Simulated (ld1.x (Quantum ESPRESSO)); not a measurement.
# Pseudopotential generation for indium: TM, PBE

Do these settings give a usable potential? It is generated, then checked for transferability, scattering, ghosts and hardness.

The numbers are computed with ld1.x (Quantum ESPRESSO) 7.5 (PBE, scalar-relativistic, spin-unpolarised reference atom).

### 1 The atom and the settings

The settings as typed:

```
element                 : indium (In, Z = 49)
type                    : norm-conserving Troullier–Martins (Kleinman–Bylander form)
frozen core             : [Kr]
valence charge          : 13
reference configuration : 4d10 5s2 5p1
partial waves           : 5s (bound): rc 2.30 bohr; 5p (bound): rc 2.95 bohr; 4d (bound): rc 1.30 bohr
local potential         : the d channel
core correction         : not asked for
```

### 2 The generation run

Input file In.in:

```
 &input
   title='In', zed=49., rel=1, dft='PBE', iswitch=3,
   config='[Kr] 4d10 5s2 5p1',
   nld=3, rlderiv=3.20, eminld=-3.0, emaxld=5.0, deld=0.02
 /
 &inputp
   pseudotype=2, tm=.true., lloc=2,
   nlcc=.false.,
   file_pseudopw='In.UPF', file_wfcaegen='ae.wfc', file_wfcncgen='nc.wfc', file_beta='beta', file_chi='chi'
 /
3
5S  1  0   2.00   0.00  2.30  2.30  0.0
5P  2  1   1.00   0.00  2.95  2.95  0.0
4D  3  2  10.00   0.00  1.30  1.30  0.0
 &test
   configts(1)='4d10 5s2 5p1'
 /
```

Run with:

```sh
$ ld1.x < In.in > In.out
```

What the program wrote to In.out (without the banner and most projector matrices):

```text
     Program LD1 v.7.5
     --------------------------- All-electron run ----------------------------

     In
     scalar relativistic calculation

     atomic number is 49.00
     dft =PBE   lsd =0 sic =0 latt =0  beta=0.20 tr2=1.0E-14
     Exchange-correlation= PBE
                           (   1   4   3   4   0   0   0)
     mesh =1241 r(mesh) = 100.30140 a.u. xmin = -7.00 dx = 0.01250
     1 Ry =  13.60569312 eV, c = 137.03599908

     n l     nl                  e(Ry)          e(Ha)          e(eV)
     1 0     1S 1( 2.00)     -2039.9100     -1019.9550    -27754.3892
     2 0     2S 1( 2.00)      -305.4337      -152.7169     -4155.6374
     2 1     2P 1( 6.00)      -274.1375      -137.0687     -3729.8300
     3 0     3S 1( 2.00)       -57.9587       -28.9793      -788.5681
     3 1     3P 1( 6.00)       -47.7106       -23.8553      -649.1352
     4 0     4S 1( 2.00)        -8.7948        -4.3974      -119.6592
     4 1     4P 1( 6.00)        -5.7424        -2.8712       -78.1300
     3 2     3D 1(10.00)       -31.8038       -15.9019      -432.7123
     4 2     4D 1(10.00)        -1.3688        -0.6844       -18.6233
     5 0     5S 1( 2.00)        -0.6035        -0.3017        -8.2110
     5 1     5P 1( 1.00)        -0.1851        -0.0926        -2.5185

     final scf error:  6.5E-15 reached in  26 iterations

     Etot =  -11763.278081 Ry,   -5881.639040 Ha, -160047.551690 eV

     Ekin =   12261.098761 Ry,    6130.549381 Ha,  166820.747093 eV
     Encl =  -28443.021702 Ry,  -14221.510851 Ha, -386987.024767 eV
     Eh   =    4737.642377 Ry,    2368.821188 Ha,   64458.908302 eV
     Exc  =    -318.997517 Ry,    -159.498758 Ha,   -4340.182318 eV

     normalization and overlap integrals

     s(1S/1S) =  1.000000  <r> =   0.0297  <r2> =    0.0012  r(max) =   0.0192
     s(2S/2S) =  1.000000  <r> =   0.1285  <r2> =    0.0195  r(max) =   0.1090
     s(2P/2P) =  1.000000  <r> =   0.1122  <r2> =    0.0154  r(max) =   0.0870
     s(3S/3S) =  1.000000  <r> =   0.3486  <r2> =    0.1390  r(max) =   0.3153
     s(3P/3P) =  1.000000  <r> =   0.3471  <r2> =    0.1399  r(max) =   0.3075
     s(4S/4S) =  1.000000  <r> =   0.8480  <r2> =    0.8143  r(max) =   0.7658
     s(4P/4P) =  1.000000  <r> =   0.9218  <r2> =    0.9725  r(max) =   0.8152
     s(3D/3D) =  1.000000  <r> =   0.3243  <r2> =    0.1250  r(max) =   0.2581
     s(4D/4D) =  1.000000  <r> =   1.1828  <r2> =    1.6828  r(max) =   0.9354
     s(5S/5S) =  1.000000  <r> =   2.6097  <r2> =    7.8334  r(max) =   2.1612
     s(5P/5P) =  1.000000  <r> =   3.7447  <r2> =   16.6771  r(max) =   2.8453

     ------------------------ End of All-electron run ------------------------

     --------------------- Generating NC pseudopotential ---------------------

      Generating local pot.: lloc=2, matching radius rcloc =   1.3000

      Wfc   5S  rcut= 2.301  Using Troullier-Martins method

      Wfc   5P  rcut= 2.954  Using Troullier-Martins method

     ------------------- End of pseudopotential generation -------------------

     [... the all-electron block is printed once more ...]


     Computing logarithmic derivative in   3.20416
     Computing logarithmic derivative in   3.20416
     Computing the partial wave expansion
     R is outside the sphere for l=    0 j= 0.00
     R is outside the sphere for l=    1 j= 0.00
       no projector for channel:   2

     ---------------------- Testing the pseudopotential ----------------------

     In
     scalar relativistic calculation

     atomic number is 49.00   valence charge is 13.00
     dft =PBE   lsd =0 sic =0 latt =0  beta=0.20 tr2=1.0E-14
     mesh =1241 r(mesh) = 100.30140 xmin = -7.00 dx = 0.01250

     n l     nl             e AE (Ry)        e PS (Ry)    De AE-PS (Ry)
     3 2     4D   1(10.00)       -1.36879       -1.36880        0.00002
     1 0     5S   1( 2.00)       -0.60349       -0.60350        0.00000
     2 1     5P   1( 1.00)       -0.18511       -0.18511        0.00000

     eps = 6.9E-15  iter = 32

     Etot =  -11763.278081 Ry,   -5881.639040 Ha, -160047.551690 eV
     Etotps =  -112.988693 Ry,     -56.494347 Ha,   -1537.289488 eV

     Ekin =      89.965329 Ry,      44.982665 Ha,    1224.040662 eV
     Encl =    -292.235314 Ry,    -146.117657 Ha,   -3976.064001 eV
     Ehrt =     102.293951 Ry,      51.146975 Ha,    1391.780099 eV
     Ecxc =     -14.684520 Ry,      -7.342260 Ha,    -199.793071 eV
     Epseu=       1.671861 Ry,       0.835930 Ha,      22.746823 eV

     ---------------------- End of pseudopotential test ----------------------
```

Run time: 1.4 s. Hardware: 1 thread of Neoverse-V2, shared host. This counts the later configuration tests of the new file too.

Partial waves on a coarse radial grid (AE all-electron, PS pseudo):

```csv
r (bohr),4d AE,4d PS,5p AE,5p PS
0.148,-0.4374,0.0226,0.0317,0.0029
0.295,-0.3725,0.1554,0.1210,0.0114
0.443,0.1566,0.4143,-0.0460,0.0258
0.590,0.6227,0.7023,-0.1849,0.0458
0.738,0.8920,0.9101,-0.2181,0.0717
0.885,0.9873,0.9916,-0.1687,0.1031
1.033,0.9737,0.9745,-0.0762,0.1402
1.180,0.9033,0.9033,0.0293,0.1821
1.328,0.8084,0.8084,0.1328,0.2285
1.475,0.7088,0.7088,0.2253,0.2775
1.623,0.6126,0.6126,0.3052,0.3279
1.770,0.5255,0.5255,0.3711,0.3769
1.918,0.4477,0.4477,0.4246,0.4227
2.065,0.3804,0.3804,0.4664,0.4625
2.213,0.3221,0.3221,0.4984,0.4953
2.360,0.2725,0.2725,0.5215,0.5199
2.508,0.2300,0.2300,0.5373,0.5368
2.655,0.1942,0.1942,0.5467,0.5466
2.802,0.1638,0.1638,0.5507,0.5507
2.950,0.1379,0.1379,0.5503,0.5503
3.098,0.1161,0.1161,0.5460,0.5460
3.245,0.0978,0.0978,0.5388,0.5388
3.393,0.0822,0.0822,0.5289,0.5289
3.540,0.0692,0.0692,0.5172,0.5172
3.688,0.0582,0.0582,0.5037,0.5037
3.835,0.0490,0.0490,0.4892,0.4892
```

### 3 Transferability test

Input file In.test.in:

```
 &input
   title='In', zed=49., rel=1, dft='PBE', iswitch=2,
   config='[Kr] 4d10 5s2 5p1'
 /
 &test
   file_pseudo='In.UPF', nconf=8,
   configts(1)='4d10 5s2 5p1',
   configts(2)='4d10 5s2 5p0',
   configts(3)='4d10 5s1 5p0',
   configts(4)='4d10 5s0 5p0',
   configts(5)='4d9 5s2 5p1',
   configts(6)='4d9 5s2 5p2',
   configts(7)='4d10 5s2 5p0.5',
   configts(8)='4d10 5s1 5p2'
 /
```

Run with:

```sh
$ ld1.x < In.test.in > In.test.out
```

In.test.out, the pseudopotential blocks, each with the warnings that came before it:

```text
     ---------------------- Testing the pseudopotential ----------------------

     In
     scalar relativistic calculation

     atomic number is 49.00   valence charge is 13.00
     dft =PBE   lsd =0 sic =0 latt =0  beta=0.20 tr2=1.0E-14
     mesh =1241 r(mesh) = 100.30140 xmin = -7.00 dx = 0.01250

     n l     nl             e AE (Ry)        e PS (Ry)    De AE-PS (Ry)
     3 2     4D   1(10.00)       -1.36879       -1.36880        0.00002
     1 0     5S   1( 2.00)       -0.60349       -0.60350        0.00000
     2 1     5P   1( 1.00)       -0.18511       -0.18511        0.00000

     eps = 6.4E-15  iter = 35

     Etot =  -11763.278081 Ry,   -5881.639040 Ha, -160047.551690 eV
     Etotps =  -112.988693 Ry,     -56.494346 Ha,   -1537.289478 eV

     Ekin =      89.965330 Ry,      44.982665 Ha,    1224.040671 eV
     Encl =    -292.235314 Ry,    -146.117657 Ha,   -3976.063996 eV
     Ehrt =     102.293950 Ry,      51.146975 Ha,    1391.780095 eV
     Ecxc =     -14.684520 Ry,      -7.342260 Ha,    -199.793071 eV
     Epseu=       1.671861 Ry,       0.835930 Ha,      22.746823 eV

     ---------------------- End of pseudopotential test ----------------------

     ---------------------- Testing the pseudopotential ----------------------

     In
     [...]
     n l     nl             e AE (Ry)        e PS (Ry)    De AE-PS (Ry)
     3 2     4D   1(10.00)       -1.91631       -1.91371       -0.00260
     1 0     5S   1( 2.00)       -1.09694       -1.09666       -0.00029
     2 1     5P   1( 0.00)       -0.61969       -0.61951       -0.00018

     eps = 9.4E-15  iter = 22

     Etot =  -11762.883901 Ry,   -5881.441951 Ha, -160042.188603 eV
     Etotps =  -112.594485 Ry,     -56.297243 Ha,   -1531.926015 eV
     dEtot_ae =       0.394180 Ry
     dEtot_ps =       0.394207 Ry,   Delta E=      -0.000028 Ry

     [...]
     ---------------------- End of pseudopotential test ----------------------

     ---------------------- Testing the pseudopotential ----------------------

     In
     [...]
     n l     nl             e AE (Ry)        e PS (Ry)    De AE-PS (Ry)
     3 2     4D   1(10.00)       -2.68486       -2.67702       -0.00784  !
     1 0     5S   1( 1.00)       -1.73982       -1.73760       -0.00222
     2 1     5P   1( 0.00)       -1.19185       -1.19056       -0.00129

     eps = 6.9E-15  iter = 25

     Etot =  -11761.470178 Ry,   -5880.735089 Ha, -160022.953921 eV
     Etotps =  -111.181613 Ry,     -55.590807 Ha,   -1512.702907 eV
     dEtot_ae =       1.807903 Ry
     dEtot_ps =       1.807080 Ry,   Delta E=       0.000823 Ry

     [...]
     ---------------------- End of pseudopotential test ----------------------

     Warning: n=2, l=1 expected 0 nodes, found 1
     ---------------------- Testing the pseudopotential ----------------------

     In
     [...]
     n l     nl             e AE (Ry)        e PS (Ry)    De AE-PS (Ry)
     3 2     4D   1(10.00)       -3.51966       -3.50564       -0.01401  !
     1 0     5S   1( 0.00)       -2.43012       -2.42426       -0.00586  !
     2 1     5P   1( 0.00)       -1.81351       -1.81351        0.00000

     eps = 1.0E-15  iter = 12

     Etot =  -11759.388675 Ry,   -5879.694338 Ha, -159994.633626 eV
     Etotps =  -109.103729 Ry,     -54.551865 Ha,   -1484.431855 eV
     dEtot_ae =       3.889406 Ry
     dEtot_ps =       3.884964 Ry,   Delta E=       0.004442 Ry

     [...]
     ---------------------- End of pseudopotential test ----------------------

     BEWARE! Errors in PS-KS equations
     ---------------------- Testing the pseudopotential ----------------------

     In
     [...]
     n l     nl             e AE (Ry)        e PS (Ry)    De AE-PS (Ry)
     3 2     4D   1( 9.00)       -2.35305       -3.03542        0.68238  !
     1 0     5S   1( 2.00)       -1.27855       -1.86885        0.59030  !
     2 1     5P   1( 1.00)       -0.74467       -0.74467        0.00000

     eps = 7.4E-15  iter = 36

     Etot =  -11761.432155 Ry,   -5880.716077 Ha, -160022.436583 eV
     Etotps =  -110.874417 Ry,     -55.437208 Ha,   -1508.523287 eV
     dEtot_ae =       1.845926 Ry
     dEtot_ps =       2.114276 Ry,   Delta E=      -0.268350 Ry

     [...]
     ---------------------- End of pseudopotential test ----------------------

     ---------------------- Testing the pseudopotential ----------------------

     In
     [...]
     n l     nl             e AE (Ry)        e PS (Ry)    De AE-PS (Ry)
     3 2     4D   1( 9.00)       -1.77783       -1.79656        0.01872  !
     1 0     5S   1( 2.00)       -0.75443       -0.75306       -0.00137
     2 1     5P   1( 2.00)       -0.27030       -0.26847       -0.00184

     eps = 7.6E-15  iter = 31

     Etot =  -11761.932561 Ry,   -5880.966280 Ha, -160029.244958 eV
     Etotps =  -111.633577 Ry,     -55.816788 Ha,   -1518.852185 eV
     dEtot_ae =       1.345520 Ry
     dEtot_ps =       1.355116 Ry,   Delta E=      -0.009596 Ry

     [...]
     ---------------------- End of pseudopotential test ----------------------

     ---------------------- Testing the pseudopotential ----------------------

     In
     [...]
     n l     nl             e AE (Ry)        e PS (Ry)    De AE-PS (Ry)
     3 2     4D   1(10.00)       -1.62509       -1.62409       -0.00100
     1 0     5S   1( 2.00)       -0.83741       -0.83731       -0.00010
     2 1     5P   1( 0.50)       -0.39025       -0.39018       -0.00006

     eps = 9.0E-15  iter = 26

     Etot =  -11763.135469 Ry,   -5881.567734 Ha, -160045.611355 eV
     Etotps =  -112.846058 Ry,     -56.423029 Ha,   -1535.348838 eV
     dEtot_ae =       0.142612 Ry
     dEtot_ps =       0.142634 Ry,   Delta E=      -0.000022 Ry

     [...]
     ---------------------- End of pseudopotential test ----------------------

     ---------------------- Testing the pseudopotential ----------------------

     In
     [...]
     n l     nl             e AE (Ry)        e PS (Ry)    De AE-PS (Ry)
     3 2     4D   1(10.00)       -1.48767       -1.48704       -0.00063
     1 0     5S   1( 1.00)       -0.67620       -0.67573       -0.00047
     2 1     5P   1( 2.00)       -0.23658       -0.23650       -0.00008

     eps = 7.3E-15  iter = 22

     Etot =  -11762.848787 Ry,   -5881.424393 Ha, -160041.710847 eV
     Etotps =  -112.559531 Ry,     -56.279766 Ha,   -1531.450439 eV
     dEtot_ae =       0.429294 Ry
     dEtot_ps =       0.429161 Ry,   Delta E=       0.000133 Ry

     [...]
     ---------------------- End of pseudopotential test ----------------------
```

1 test gave no usable energy difference (4d9 5s2 5p1).

The tests as a table, with energies relative to 4d10 5s2 5p1. A star marks tests that logged a warning.

```csv
valence configuration,charge,ΔE all-electron (eV),error AE − PS (meV)
4d10 5s2 5p0,+1,5.363,-0.4
4d10 5s1 5p0,+2,24.598,+11
4d10 5s0 5p0 *,+3,52.918,+60
4d9 5s2 5p2,0,18.307,-131
4d10 5s2 5p0.5,+0.5,1.940,-0.3
4d10 5s1 5p2,0,5.841,+1.8
```

### 4 Scattering by logarithmic derivatives

Taken from the files of the generation run. The phase is arctan(r·u′/u) with u = r·R, unwrapped, with energies in Ry. A pole is an energy at which the radial function vanishes at the test radius. The pseudo phase is shifted by a multiple of π to meet the all-electron one at the reference energy. Levels narrower than the energy grid can be missing from the poles. The last column is the largest difference on the grid between −1 and +1 Ry.

```tsv
channel	radius (bohr)	reference (Ry)	poles AE	poles PS	window around the reference with phases within 0.05 rad (Ry)	largest difference near zero (rad)
s	3.20	-0.60	0.03	0.02, 3.84	below 1.4	0.012
p	3.20	-0.19	0.94	0.92	below 2.3	0.003
d	3.20	-1.37	-1.34, 2.60	-1.34, 2.60	the whole range	0.000
```

Phases (rad) along the scan:

```csv
E (Ry),s AE,s PS,p AE,p PS
-3.00,1.362,1.362,1.375,1.375
-2.52,1.333,1.333,1.353,1.353
-2.04,1.286,1.286,1.321,1.320
-1.56,1.192,1.192,1.269,1.269
-1.08,0.868,0.866,1.169,1.169
-0.60,-0.983,-0.983,0.877,0.876
-0.12,-1.517,-1.518,-0.554,-0.554
0.36,-1.657,-1.662,-1.361,-1.362
0.84,-1.756,-1.768,-1.548,-1.552
1.32,-1.881,-1.922,-1.645,-1.651
1.80,-2.157,-2.391,-1.728,-1.744
2.28,-3.187,-3.943,-1.841,-1.885
2.76,-4.205,-4.457,-2.085,-2.305
3.24,-4.470,-4.609,-3.062,-3.853
3.72,-4.577,-4.694,-4.192,-4.416
4.20,-4.638,-4.766,-4.467,-4.568
4.68,-4.679,-4.869,-4.573,-4.642
```

### 5 Plane-wave convergence, by spherical Bessel functions

This step uses the generator's waves and projectors in a separate script. Basis: spherical Bessel functions vanishing at 20 bohr, q² up to the cutoff; potential fixed at the reference.

All-electron valence levels (Ry): 5s -0.6035, 5p -0.1851, 4d -1.3688. The lowest levels of each channel (Ry) by cutoff; the last column sums, over occupied levels, occupation times the distance from the level at 400 Ry. A positive value at high cutoff is not a bound level.

```csv
cutoff (Ry),s #1,s #2,p #1,p #2,d #1,f #1,Σ f·Δε (mRy)
8,-2.2647,-0.5963,-0.1842,0.0239,0.0176,0.0989,13879.1
15,-7.3456,-0.5988,-0.1852,0.0238,-0.1869,0.0989,11828.5
25,-10.9807,-0.6031,-2.0868,-0.1851,-0.6813,0.0989,6876.0
40,-12.2458,-0.6034,-3.5465,-0.1851,-1.1788,0.0989,1900.5
60,-12.4035,-0.6035,-3.9910,-0.1851,-1.3447,0.0989,241.1
90,-12.4102,-0.6035,-4.0386,-0.1851,-1.3684,0.0989,4.0
120,-12.4116,-0.6035,-4.0390,-0.1851,-1.3687,0.0989,1.4
140,-12.4121,-0.6035,-4.0393,-0.1851,-1.3687,0.0989,0.7
180,-12.4122,-0.6035,-4.0396,-0.1851,-1.3688,0.0989,0.1
400,-12.4122,-0.6035,-4.0396,-0.1851,-1.3688,0.0989,0.0
```

The sum stays within 10 mRy from 90 Ry and within 1 mRy from 140 Ry. The sum leaves out empty levels, which can need more. Ghost test: ghost states, bound below the all-electron valence or empty levels of the same l: s at -168.9 eV, p at -55.0 eV.

### 6 What came out

| quantity | value |
| --- | --- |
| cutoffs for 10 and 1 mRy, occupied levels | 90 Ry and 140 Ry |
| bound ghosts | s at -168.88 eV, p at -54.96 eV |
| largest test error (AE − PS) | -131 meV, for 4d9 5s2 5p2 (1 test unsolved) |
| largest phase difference near zero energy, channels read | 0.012 rad |

**Reading.** A bound ghost (s, p) makes it unfit for use: electrons can fall into a state that the atom doesn't have. The worst unpolarised test, 4d9 5s2 5p2, is off by 131 meV on 18.3 eV; by total energies transferability rates as poor. Of the tests 1 gave no usable energy difference, which is a warning in itself. The potential is hard: the looser tolerance needs 90 Ry. The slowest occupied level is 4d: taken alone it needs 90 Ry to come within 1 mRy, against 21 Ry for 5s. Near zero energy the phases of the channels with partial waves agree within 0.012 rad. All of this concerns the isolated atom, not yet a solid.
